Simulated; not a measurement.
# NaOs3: one candidate structure, part 2 of 2

Aim: relax NaOs3 from this start, BiF3 (D0_3) type (Fm-3m, No. 225), and see where it ends.

DFT PBE, scalar-relativistic, plane waves, PAW.

## (4) Rough relaxation on the coarse mesh

File input.yaml:

```yaml
crystal:
  lattice:
    - [0.0, 3.0865215106, 3.0865215106]
    - [3.0865215106, 0.0, 3.0865215106]
    - [3.0865215106, 3.0865215106, 0.0]
  atoms:
    - { symbol: Na, position: [0.0, 0.0, 0.0] }
    - { symbol: Os, position: [0.5, 0.5, 0.5] }
    - { symbol: Os, position: [0.25, 0.25, 0.25] }
    - { symbol: Os, position: [0.75, 0.75, 0.75] }
basis:
  ecutwfc: 420
kpoints:
  mp_grid: { grid: [6, 6, 6] }
hamiltonian:
  xc: pbe
scf:
  occupations: { method: gaussian, width: 0.1 }
  lower_state_search: "off"
output:
  forces: true
  stress: true
  eigenvalues: true
relax:
  adjacent_minimum: "off"
  f_tol: 0.04
  max_steps: 70
  cell: { stress_tol: 0.4 }
```

Command:

```sh
$ dft run input.yaml --threads 1 --pin off --max-ram 2560MiB --backend cpu --events-out ev --progress --plain --runs-dir out
```

Standard output, cut to the lines that bear on the results:

```text
Warning: RAYON_NUM_THREADS=1 ignored (pool sized by the plan → 1); use --threads N
[...]
Pseudopotentials: kind: paw
Pseudopotential: Na, paw, valence charge 9, recommended cutoff 420 eV (normal), Na.paw
Pseudopotential: Os, paw, valence charge 16, recommended cutoff 420 eV (normal), Os.paw
Functional definition: PBE
[...]
Crystal: 4 atoms, lattice volume = 58.808 Å³
Basis set: ecut = 420 eV, 1139 PW (Γ), exchange–correlation on 60×60×60 points (8 copies of the dense FFT grid, shifted against one another)
Bands: 35, of which v1, the nominal top of the filled ones, is band 29 counted from 1 (28 counted from 0)
Symmetry: 48 space group operations
Space group: Fm-3m (ITA 225), of the structure as read, at distance tolerance 3.9e-5 Å
k-points: 16 of 216
[...]
SCF iter   1: F=—  HF=-35636.274872 eV  |F-HF|=—  |Δ(HF+E_count)|=         —  Δρ=1.82e-2  dr2=3.27e-1  ethr=1.77e-3  ⟨swp⟩=5.0  Hψ=1838  notcnv=0
[...]
  atom   2  Os     0.00000000     0.00000000    -0.00000000
  atom   3  Os    -0.00000000     0.00000000    -0.00000000
  atom   4  Os    -0.00000000     0.00000000    -0.00000000
[...]
--- Stress (GPa, compression-positive) ---
        0.141485      -0.000000      -0.000000
       -0.000000       0.141485       0.000000
       -0.000000      -0.000000       0.141485
  P = ⅓ Tr σ = 0.1415 GPa (1.415 kbar)
--- Band table (eV; the first three rows and the last of 16) ---
[...]
--- Relaxed structure (1 steps of the walk, 1 accepted, 1 SCFs on fresh bases) ---
  F+E_penalty+E_count = -35636.23925504 eV   max|allowed force component| = 2.544e-17 eV/Å   (the final SCF, on the basis selected at the relaxed cell)
  cell:  # Å, volume = 58.8082 Å³
    - [0.0, 3.0865215106, 3.0865215106]
    - [3.0865215106, 0.0, 3.0865215106]
    - [3.0865215106, 3.0865215106, 0.0]
  atoms:
    - { symbol: Na, position: [0.0, 0.0, 0.0] }
    - { symbol: Os, position: [0.5, 0.5, 0.5] }
    - { symbol: Os, position: [0.25, 0.25, 0.25] }
    - { symbol: Os, position: [0.7499999999999999, 0.7499999999999999, 0.7499999999999999] }
```

Wall time 4 s (1 thread of Arm Neoverse V1, shared host); peak memory 0.32 GiB.

Relaxation path:

```csv
step,energy from step 1 (eV/cell),largest force component (eV/Å),pressure (GPa),volume (Å³)
1,0.0000,0.0000,0.14,58.81
2,0.0000,0.0000,0.14,58.81
```

Step 1 is the start. Step 2 repeats the geometry before it on a plane-wave basis chosen anew for that cell, so its energy need not be comparable with the rows above.

Lengths and angles in the start's conventional setting:

|  | before | after | change |
| --- | --- | --- | --- |
| a (Å) | 6.173 | 6.173 | 0.0 % |
| b (Å) | 6.173 | 6.173 | 0.0 % |
| c (Å) | 6.173 | 6.173 | 0.0 % |
| volume (Å³/atom) | 14.70 | 14.70 | 0.0 % |
| shortest distance (Å) | 2.673 | 2.673 | 0.0 % |
| space group (0.01 Å) | Fm-3m | Fm-3m | same |

The run keeps the 48 symmetry operations of the start, so it could not have lowered the symmetry.

## (5) The relaxation

input.yaml, as its differences from that of step 4:

```diff
@@ -13,3 +13,3 @@
 kpoints:
-  mp_grid: { grid: [6, 6, 6] }
+  mp_grid: { grid: [14, 14, 14] }
 hamiltonian:
@@ -18,3 +18,2 @@
   occupations: { method: gaussian, width: 0.1 }
-  lower_state_search: "off"
 output:
@@ -25,4 +24,4 @@
   adjacent_minimum: "off"
-  f_tol: 0.04
-  max_steps: 70
-  cell: { stress_tol: 0.4 }
+  f_tol: 0.01
+  max_steps: 80
+  cell: { stress_tol: 0.05 }
```

Command:

```sh
$ dft run input.yaml --threads 1 --pin off --max-ram 2560MiB --backend cpu --events-out ev --progress --plain --runs-dir out
```

Standard output, cut to the lines that bear on the results:

```text
Warning: RAYON_NUM_THREADS=1 ignored (pool sized by the plan → 1); use --threads N
[...]
[... 4 set-up lines as earlier in the session ...]
[...]
Crystal: 4 atoms, lattice volume = 58.808 Å³
Basis set: ecut = 420 eV, 1139 PW (Γ), exchange–correlation on 60×60×60 points (8 copies of the dense FFT grid, shifted against one another)
Bands: 35, of which v1, the nominal top of the filled ones, is band 29 counted from 1 (28 counted from 0)
[... 2 set-up lines as earlier in the session ...]
k-points: 104 of 2744
[...]
SCF iter   1: F=—  HF=-35636.241424 eV  |F-HF|=—  |Δ(HF+E_count)|=         —  Δρ=1.80e-2  dr2=3.20e-1  ethr=1.77e-3  ⟨swp⟩=5.2  Hψ=12132  notcnv=0
[...]
  atom   4  Os    -0.00000000    -0.00000000     0.00000000
[...]
--- Stress (GPa, compression-positive) ---
       -0.001896       0.000000      -0.000000
        0.000000      -0.001896       0.000000
       -0.000000       0.000000      -0.001896
  P = ⅓ Tr σ = -0.0019 GPa (-0.019 kbar)
--- Band table (eV; the first three rows and the last of 104) ---
[...]
--- Relaxed structure (3 steps of the walk, 2 accepted, 1 SCFs on fresh bases) ---
  F+E_penalty+E_count = -35636.20796107 eV   max|allowed force component| = 4.279e-17 eV/Å   (the final SCF, on the basis selected at the relaxed cell)
  cell:  # Å, volume = 58.8930 Å³
    - [-5.09537203289559e-35, 3.088003510676724, 3.088003510676724]
    - [3.088003510676724, 1.273843008223897e-35, 3.088003510676724]
    - [3.088003510676724, 3.088003510676724, -3.8215290246716924e-35]
  atoms:
    - { symbol: Na, position: [8.317711875258607e-36, -7.931786293744776e-36, -5.474049695683015e-36] }
    - { symbol: Os, position: [0.5, 0.5, 0.5] }
    - { symbol: Os, position: [0.25, 0.25, 0.25] }
    - { symbol: Os, position: [0.75, 0.75, 0.75] }
```

Wall time 41 s (1 thread of Arm Neoverse V1, shared host); peak memory 0.44 GiB.

Step by step:

```csv
step,E - E(step 1) (eV/cell),largest force component (eV/Å),pressure (GPa),volume (Å³)
1,0.0000,0.0000,0.34,58.81
2,0.0001,0.0000,-0.41,59.00
3,-0.0001,0.0000,0.00,58.89
4,-0.0001,0.0000,0.00,58.89
```

Step 1 is the start. Step 4 repeats the geometry before it on a plane-wave basis chosen anew for that cell, so its energy need not be comparable with the rows above. Step 2 was tried and not accepted.

Lengths and angles in the start's conventional setting:

|  | before | after | change |
| --- | --- | --- | --- |
| a (Å) | 6.173 | 6.176 | 0.0 % |
| b (Å) | 6.173 | 6.176 | 0.0 % |
| c (Å) | 6.173 | 6.176 | 0.0 % |
| volume (Å³/atom) | 14.70 | 14.72 | +0.1 % |
| shortest distance (Å) | 2.673 | 2.674 | 0.0 % |
| space group (0.01 Å) | Fm-3m | Fm-3m | same |

Forces and stress were held to the start's 48 operations: a distortion of lower symmetry was not tested.

## (6) Variant: xc_grid 3, mp_grid.grid [11, 11, 11], mp_grid.shift [0.5, 0.5, 0.5]

File input.yaml:

```yaml
crystal:
  lattice:
    - [0.0, 3.0880035107, 3.0880035107]
    - [3.0880035107, 0.0, 3.0880035107]
    - [3.0880035107, 3.0880035107, 0.0]
  atoms:
    - { symbol: Na, position: [0.0, 0.0, 0.0] }
    - { symbol: Os, position: [0.5, 0.5, 0.5] }
    - { symbol: Os, position: [0.25, 0.25, 0.25] }
    - { symbol: Os, position: [0.75, 0.75, 0.75] }
basis:
  ecutwfc: 420
  xc_grid: 3
kpoints:
  mp_grid: { grid: [11, 11, 11], shift: [0.5, 0.5, 0.5] }
hamiltonian:
  xc: pbe
scf:
  occupations: { method: gaussian, width: 0.1 }
output:
  forces: true
  eigenvalues: true
  stress: true
```

Command:

```sh
$ dft run input.yaml --threads 1 --pin off --max-ram 2560MiB --backend cpu --events-out ev --progress --plain --runs-dir out
```

Standard output, cut to the lines that bear on the results:

```text
Warning: crystal.symmetry: narrowed to the stabiliser of the k-point mesh — unitary ops 48 → 12; excluded 36 operations that carry a point of the 11×11×11 mesh (shift [0.5, 0.5, 0.5]) off the mesh (the run samples exactly the mesh kpoints.mp_grid names, as under crystal.symmetry.detect: [...]
Warning: RAYON_NUM_THREADS=1 ignored (pool sized by the plan → 1); use --threads N
[...]
[... 4 set-up lines as earlier in the session ...]
[...]
Crystal: 4 atoms, lattice volume = 58.893 Å³
Basis set: ecut = 420 eV, 1139 PW (Γ), exchange–correlation on 90×90×90 points (27 copies of the dense FFT grid, shifted against one another)
Bands: 35, of which v1, the nominal top of the filled ones, is band 29 counted from 1 (28 counted from 0)
Symmetry: 12 space group operations
k-points: 146 of 1331
[...]
SCF iter   1: F=—  HF=-35636.240897 eV  |F-HF|=—  |Δ(HF+E_count)|=         —  Δρ=1.80e-2  dr2=3.19e-1  ethr=1.77e-3  ⟨swp⟩=5.2  Hψ=17108  notcnv=0
[...]
SCF iter   7: F=-35636.207553 eV  HF=-35636.207553 eV  |F-HF|=3.35e-8  |Δ(HF+E_count)|=   2.03e-7  Δρ=7.00e-6  dr2=4.63e-8  ethr=1.75e-10  ⟨swp⟩=7.8  Hψ=17950  notcnv=0
[...]
SCF converged after 7 iterations
Free energy (F): -35636.207553 eV
[...]
E sigma→0 (E₀):  -35636.195932 eV
Entropy (-TS):   -0.023242 eV (-5.811 meV/atom)
Fermi energy:    19.952373 eV
[...]
--- Forces (eV/Å), atoms counted from 1 ---
  atom   1  Na     0.00000000     0.00000000    -0.00000000
  atom   2  Os     0.00000000     0.00000000     0.00000000
  atom   3  Os    -0.00199245    -0.00199245    -0.00199245
  atom   4  Os     0.00199245     0.00199245     0.00199245
[...]
--- Stress (GPa, compression-positive) ---
       -0.002225       0.019646       0.019646
        0.019646      -0.002225       0.019646
        0.019646       0.019646      -0.002225
  P = ⅓ Tr σ = -0.0022 GPa (-0.022 kbar)
--- Band table (eV; the first three rows and the last of 146) ---
[...]
```

Run time: 12 s. Hardware: 1 thread of Arm Neoverse V1, shared host; peak memory 0.48 GiB.

```csv
run,ending,energy change,pressure (GPa),gap (eV),force (eV/Å),cycles,time
step 5,converged,0,0.0,0.00,0.00,-,41 s
variant,converged,+0.1 meV/atom,0.0,0.00,0.00,7,12 s
```

Changing the numerical grids and k-point mesh hardly moves the energy: +0.1 meV/atom.

## (7) Results

The summary covers parts 1 to 2. Changes of volume or cell count from the first structure of part 1.

Formation energies count from the elements, computed with the same settings in runs not shown here.

```
                          quantity                                                                      value
               cell (conventional)  a = 6.176 Å, b = 6.176 Å, c = 6.176 Å, α = 90.00°, β = 90.00°, γ = 90.00°
                       space group                                                            Fm-3m (No. 225)
                            volume                                                              14.72 Å³/atom
                   gap on the mesh                                                               none (metal)
formation energy from the elements                                                             +0.965 eV/atom
```

In words: The space group stayed Fm-3m, and from the first guess the volume went from 17.32 to 14.72 Å³/atom. The formation energy of +0.97 eV/atom is positive, so the elements lie lower than this structure; another structure of the compound can lie lower. The runs treat Os without spin-orbit coupling.
